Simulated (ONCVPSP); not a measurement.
# How the radius of the f waves shapes an ONCV potential for As, part 3 of 3

Aim: generate and test one potential in full, then change the radius of the f waves and see what happens to hardness, ghosts and transferability.

ONCVPSP 4.0.1; first potential PBEsol, scalar-relativistic. The steps go on from the part before.

## (7) Changed: radius of the f waves (bohr) = 2.78

As.dat

```
# ATOM AND REFERENCE CONFIGURATION
# atsym  z   nc   nv     iexc    psfile
  As 33.00    5    3  -116133      upf
#
#   n    l    f
    1    0    2.00
    2    0    2.00
    2    1    6.00
    3    0    2.00
    3    1    6.00
    3    2   10.00
    4    0    2.00
    4    1    2.00
#
# PSEUDOPOTENTIAL AND OPTIMIZATION
# lmax
    3
#
#   l,   rc,      ep,       ncon, nbas, qcut
    0    1.60    0.00    4    7    4.30
    1    2.00    0.00    4    8    3.90
    2    0.90    0.00    4    9   14.00
    3    2.78    0.07    4    8    5.70
#
# LOCAL POTENTIAL
# lloc, lpopt,  rc(5),   dvloc0
    4    5    0.85    0.00
#
# VANDERBILT-KLEINMAN-BYLANDER PROJECTORs
# l, nproj, debl
    0    1    1.30
    1    2    1.30
    2    2    0.50
    3    3    2.70
#
# MODEL CORE CHARGE
# icmod, fcfact, rcfact
    1    0.40    0.00
#
# LOG DERIVATIVE ANALYSIS
# epsh1, epsh2, depsh
   -3.00    5.00    0.02
#
# OUTPUT GRID
# rlmax, drl
    6.00    0.01
#
# TEST CONFIGURATIONS
# ncnf
    4
# nvcnf
#   n    l    f
    3
    3    2   10.00
    4    0    2.00
    4    1    3.00
#
    3
    3    2   10.00
    4    0    2.00
    4    1    1.00
#
    3
    3    2   10.00
    4    0    2.00
    4    1    0.00
#
    3
    3    2    9.00
    4    0    2.00
    4    1    4.00
#
```

Started as:

```console
oncvpsp.x < As.dat > As.out
```

What the program wrote to As.out (without the consistency checks and plot data):

```text
ONCVPSP  (Optimized Norm-Conservinng Vanderbilt PSeudopotential)
scalar-relativistic version 4.0.1

[... all-electron levels as in step 2 ...]

Begin loop to  construct optimized pseudo wave functions
and semi-local pseudopoentials for all angular momenta

Calculating optimized projector #   1

 for l=   0

    Fraction of norm inside rc  0.376204
    Optimizing pswf for qcut=   4.31 a_B^-1,  ecut=   9.29 Ha
    Residual kinetic energy error=  1.87D-03 Ha

    Energy error per electron        Cutoff
         Ha          eV             Ha
         0.01000     0.27211        7.01
         0.00100     0.02721       11.03
         0.00010     0.00272       36.95
         0.00001     0.00027       46.12

   Wellstate for l =  1  n =  5
     eigenvalue =   0.8092
     asymptotic potential =   1.3092
     half-point radius =  3.2053

Calculating optimized projector #   1

 for l=   1

    Fraction of norm inside rc  0.411107
    Optimizing pswf for qcut=   3.90 a_B^-1,  ecut=   7.59 Ha
    Residual kinetic energy error=  6.53D-04 Ha

    Energy error per electron        Cutoff
         Ha          eV             Ha
         0.01000     0.27211        2.46
         0.00100     0.02721        6.61
         0.00010     0.00272       31.81
         0.00001     0.00027       50.56

Calculating optimized projector #   2

 for l=   1

    Fraction of norm inside rc  0.220170
    Optimizing pswf for qcut=   3.90 a_B^-1,  ecut=   7.59 Ha
    Residual kinetic energy error=  1.98D-03 Ha

    Energy error per electron        Cutoff
         Ha          eV             Ha
         0.01000     0.27211        4.23
         0.00100     0.02721        8.49
         0.00010     0.00272       20.22
         0.00001     0.00027       47.70

WARNING wellstate: negative energy specified for n= 4 l=  2
WARNING scattering state with energy  0.25000000
WARNING will be used for the first projector

   Wellstate for l =  2  n =  4
     eigenvalue =   0.2500
     asymptotic potential =   0.7500
     half-point radius =  3.0015

Calculating optimized projector #   1

 for l=   2

    Fraction of norm inside rc  0.788328
    Optimizing pswf for qcut=  14.01 a_B^-1,  ecut=  98.19 Ha
    Residual kinetic energy error=  1.38D-03 Ha

    Energy error per electron        Cutoff
         Ha          eV             Ha
         0.01000     0.27211       85.64
         0.00100     0.02721      104.30
         0.00010     0.00272      364.19
         0.00001     0.00027      478.67

Calculating optimized projector #   2

 for l=   2

    Fraction of norm inside rc  0.040025
    Optimizing pswf for qcut=  14.01 a_B^-1,  ecut=  98.19 Ha
    Residual kinetic energy error=  2.46D-04 Ha

    Energy error per electron        Cutoff
         Ha          eV             Ha
         0.01000     0.27211       72.45
         0.00100     0.02721       89.55
         0.00010     0.00272      109.16
         0.00001     0.00027      224.00

   Wellstate for l =  3  n =  4
     eigenvalue =   0.0700
     asymptotic potential =   0.5700
     half-point radius = 11.0432

   Wellstate for l =  3  n =  7
     eigenvalue =   2.7700
     asymptotic potential =   3.2700
     half-point radius =  5.2651

   Wellstate for l =  3  n =  8
     eigenvalue =   5.4700
     asymptotic potential =   5.9700
     half-point radius =  4.4636

Calculating optimized projector #   1

 for l=   3

    Fraction of norm inside rc  0.021074
    Optimizing pswf for qcut=   5.69 a_B^-1,  ecut=  16.20 Ha
    Residual kinetic energy error=  1.65D-09 Ha

    Energy error per electron        Cutoff
         Ha          eV             Ha
         0.01000     0.27211        1.04
         0.00100     0.02721        2.76
         0.00010     0.00272        5.81
         0.00001     0.00027        8.92

Calculating optimized projector #   2

 for l=   3

    Fraction of norm inside rc  0.189327
    Optimizing pswf for qcut=   5.69 a_B^-1,  ecut=  16.20 Ha
    Residual kinetic energy error=  6.19D-05 Ha

    Energy error per electron        Cutoff
         Ha          eV             Ha
         0.01000     0.27211       10.76
         0.00100     0.02721       13.38
         0.00010     0.00272       16.23
         0.00001     0.00027       36.89

Calculating optimized projector #   3

 for l=   3

    Fraction of norm inside rc  0.178642
    Optimizing pswf for qcut=   5.69 a_B^-1,  ecut=  16.20 Ha
    Residual kinetic energy error=  7.95D-03 Ha

    Energy error per electron        Cutoff
         Ha          eV             Ha
         0.01000     0.27211       15.97
         0.00100     0.02721       28.33
         0.00010     0.00272       52.41
         0.00001     0.00027       58.78

Construct Vanderbilt / Kleinmman-Bylander projectors

B matrix Hermiticity error, ll=   1
   1   2    8.5184E-05

  Orthonormal projector coefficients  7.1632E+00  7.0467E-01

B matrix Hermiticity error, ll=   2
   1   2    2.9701E-04

  Orthonormal projector coefficients -1.9492E+01 -6.9513E+00

B matrix Hermiticity error, ll=   3
   1   2    1.6043E-06
   1   3    1.2329E-05
   2   3    6.2331E-05

  Orthonormal projector coefficients  7.9686E+00 -1.4451E+00 -5.2779E-01

Model core correction analysis
  based on d2Exc/dn_idn_j

d2excae - all-electron derivatives

   -3.588758D-02   -6.306004D-03   -3.490592D-03
   -6.437534D-03   -2.524111D-02   -1.637003D-02
   -3.650427D-03   -1.745069D-02   -1.180176D-02

d2excps - pseudofunction derivatives with no core correction

   -5.726894D-02   -6.801558D-03   -3.760410D-03
   -6.933114D-03   -2.640260D-02   -1.674070D-02
   -3.920410D-03   -1.782287D-02   -1.179481D-02

rms 2nd derivative error    7.144727E-03

Polynomial model core charge

d2excps - pseudofunction derivatives with core correction

   -4.339858D-02   -5.867589D-03   -3.244743D-03
   -5.999062D-03   -2.547495D-02   -1.632508D-02
   -3.404519D-03   -1.740571D-02   -1.162876D-02

rms 2nd derivative error    2.516811E-03

Pseudoatom total energy -109.447039

Diagnostic tests using Vanderbilt-Kleinman-Bylander pseudopotentials
  1 or more projectors used as specified by nproj input data

   l    rcore       rmatch      e in        delta e   norm test  slope test

   0   1.6030637   1.6517362  -0.8592881  -0.0000040   1.0000002   1.0000593

   1   2.0002122   2.0609429  -0.4908443  -0.0000009   1.0000285   1.0000483
   1   2.0002122   2.0609429   0.8091557   0.0000001   1.0001791   1.0001791

   2   0.9027025   0.9301105  -1.8524255  -0.0000354   1.0002483   1.0002831
   2   0.9027025   0.9301105   0.2500000  -0.0000095   1.0004726   1.0004726

   3   2.7961662   2.8810639   0.0700000   0.0000040   1.0000057   1.0000057
   3   2.7961662   2.8810639   2.7700000   0.0000355   1.0000409   1.0000409
   3   2.7961662   2.8810639   5.4700000   0.0000718   1.0002611   1.0002611

 Testing for bound ghosts
   n   l    E NL Schr. Eq   E Basis Diag.   E Cutoff

       0                       -7.024049     48.62  WARNING - GHOST(-)
   1   0       -0.859292       -0.855645     48.62

   2   1       -0.490845       -0.487976     75.29

   3   2       -1.852461       -1.849686    544.25

   4   3       -0.033221        0.088472     62.62

 Testing for highly-localized positive-energy ghosts
       l    <radius>/rc     E Basis Diag.   E Cutoff

       1        0.481314        3.082632     75.29  WARNING - GHOST(+)

       3        0.864284       23.667293     62.62  WARNING - GHOST(+)

Test configuration 0

   n   l     f        eae           eps        diff
   1   0  2.0000 -430.70007122
   2   0  2.0000  -54.95402540
   2   1  6.0000  -48.24525576
   3   0  2.0000   -7.33851464
   3   1  6.0000   -5.26437289
   3   2 10.0000   -1.85242548   -1.85246086   -3.54D-05
   4   0  2.0000   -0.85928805   -0.85929205   -4.00D-06
   4   1  2.0000   -0.49084431   -0.49084525   -9.42D-07

    Total energies and differences
      AE_ref= -2.25887006D+03  AE_tst= -2.25887006D+03  dif=  0.00D+00
      PS_ref= -1.09447039D+02  PS_tst= -1.09447039D+02  dif= -5.68D-14
      PSP excitation error=  5.68D-14

Test configuration 1

   n   l     f        eae           eps        diff
   1   0  2.0000 -430.33645609
   2   0  2.0000  -54.59333899
   2   1  6.0000  -47.88418540
   3   0  2.0000   -6.97891045
   3   1  6.0000   -4.90480894
   3   2 10.0000   -1.49359592   -1.49514963   -1.55D-03
   4   0  2.0000   -0.53298506   -0.53299433   -9.28D-06
   4   1  3.0000   -0.19096982   -0.19095957    1.02D-05

    Total energies and differences
      AE_ref= -2.25887006D+03  AE_tst= -2.25920662D+03  dif= -3.37D-01
      PS_ref= -1.09447039D+02  PS_tst= -1.09783637D+02  dif= -3.37D-01
      PSP excitation error=  3.79D-05

Test configuration 2

   n   l     f        eae           eps        diff
   1   0  2.0000 -431.13499770
   2   0  2.0000  -55.38271398
   2   1  6.0000  -48.67472718
   3   0  2.0000   -7.76472608
   3   1  6.0000   -5.69044012
   3   2 10.0000   -2.27687320   -2.27417791    2.70D-03
   4   0  2.0000   -1.23077025   -1.23091078   -1.41D-04
   4   1  1.0000   -0.83408751   -0.83423983   -1.52D-04

    Total energies and differences
      AE_ref= -2.25887006D+03  AE_tst= -2.25821072D+03  dif=  6.59D-01
      PS_ref= -1.09447039D+02  PS_tst= -1.08787541D+02  dif=  6.59D-01
      PSP excitation error= -1.55D-04

Test configuration 3

   n   l     f        eae           eps        diff
   1   0  2.0000 -431.62955638
   2   0  2.0000  -55.86714637
   2   1  6.0000  -49.16040720
   3   0  2.0000   -8.24496908
   3   1  6.0000   -6.17039399
   3   2 10.0000   -2.75414620   -2.74762900    6.52D-03
   4   0  2.0000   -1.63395919   -1.63459879   -6.40D-04

    Total energies and differences
      AE_ref= -2.25887006D+03  AE_tst= -2.25719190D+03  dif=  1.68D+00
      PS_ref= -1.09447039D+02  PS_tst= -1.07768213D+02  dif=  1.68D+00
      PSP excitation error= -6.62D-04

Test configuration 4

   n   l     f        eae           eps        diff
   1   0  2.0000 -430.80860478
   2   0  2.0000  -55.11584527
   2   1  6.0000  -48.40251638
   3   0  2.0000   -7.39720024
   3   1  6.0000   -5.31435743
   3   2  9.0000   -1.88598438   -1.91982815   -3.38D-02
   4   0  2.0000   -0.61574159   -0.61260636    3.14D-03
   4   1  4.0000   -0.23746605   -0.23635546    1.11D-03

    Total energies and differences
      AE_ref= -2.25887006D+03  AE_tst= -2.25773315D+03  dif=  1.14D+00
      PS_ref= -1.09447039D+02  PS_tst= -1.08292065D+02  dif=  1.15D+00
      PSP excitation error= -1.81D-02
```

Wall time 9.1 s (1 thread, shared host).

The projector energies used in the d channel were -1.852, 0.250 Ha; the program set a typed value aside.

Excitation and ionisation energies from 3d10 4s2 4p2, with the error of the potential.

```csv
valence configuration,charge,ΔE all-electron (eV),error AE − PS (meV)
3d10 4s2 4p3,0,-9.158,+1.0
3d10 4s2 4p1,+2,17.942,-4.2
3d10 4s2 4p0,+3,45.665,-18
3d9 4s2 4p4,0,30.936,-493
```

With this change the loose cutoff stays at 104 Ha, the largest test error stays at -493 meV and a bound ghost remains (s).

## (8) Comparison

The summary covers parts 1 to 3.

Cutoffs, loose and tight: the cutoffs (Ha) at which the residual kinetic energy of the hardest occupied pseudo-wave falls to 1 and 0.1 mHa per electron; empty and scattering waves don't count. The number of plane waves in a given cell goes as the cutoff to the power 3/2; it is given for the loose cutoff, relative to the first potential. Test errors are all-electron less pseudo. The phase difference is the largest within 0.5 Ha of zero, over the channels with partial waves.

```tsv
radius of the f waves (bohr)	outcome	cutoff, loose	cutoff, tight	plane waves, relative	bound ghosts	largest test error (meV)	phase difference near zero (rad)	swept channel's first wave, loose cutoff
1.86 (first)	generated	104 Ha	364 Ha	1.00	s	-493	0.006	2.8 Ha
2.62	generated	104 Ha	364 Ha	1.00	s	-493	0.006	2.8 Ha
2.78	generated	104 Ha	364 Ha	1.00	s	-493	0.006	2.8 Ha
```

In words: The loose cutoff is 104 Ha at 1.86, 104 Ha at 2.62 and 104 Ha at 2.78. The cutoff of the swept channel's first wave is 2.8 Ha at 1.86, 2.8 Ha at 2.62 and 2.8 Ha at 2.78. The largest test error is 493 meV at 1.86, 493 meV at 2.62 and 493 meV at 2.78. The f channel is empty in the reference atom, so the loose and tight cutoffs don't see it. Every potential shown has a bound ghost; this setting does not remove it.

The first potential by itself. It has a bound ghost (s), a state that the atom doesn't have, and that rules the file out. Close by lies the frozen 3s level (-199.7 eV). The worst unpolarised test, 3d9 4s2 4p4, is off by 493 meV on 30.9 eV; by total energies transferability rates as poor.
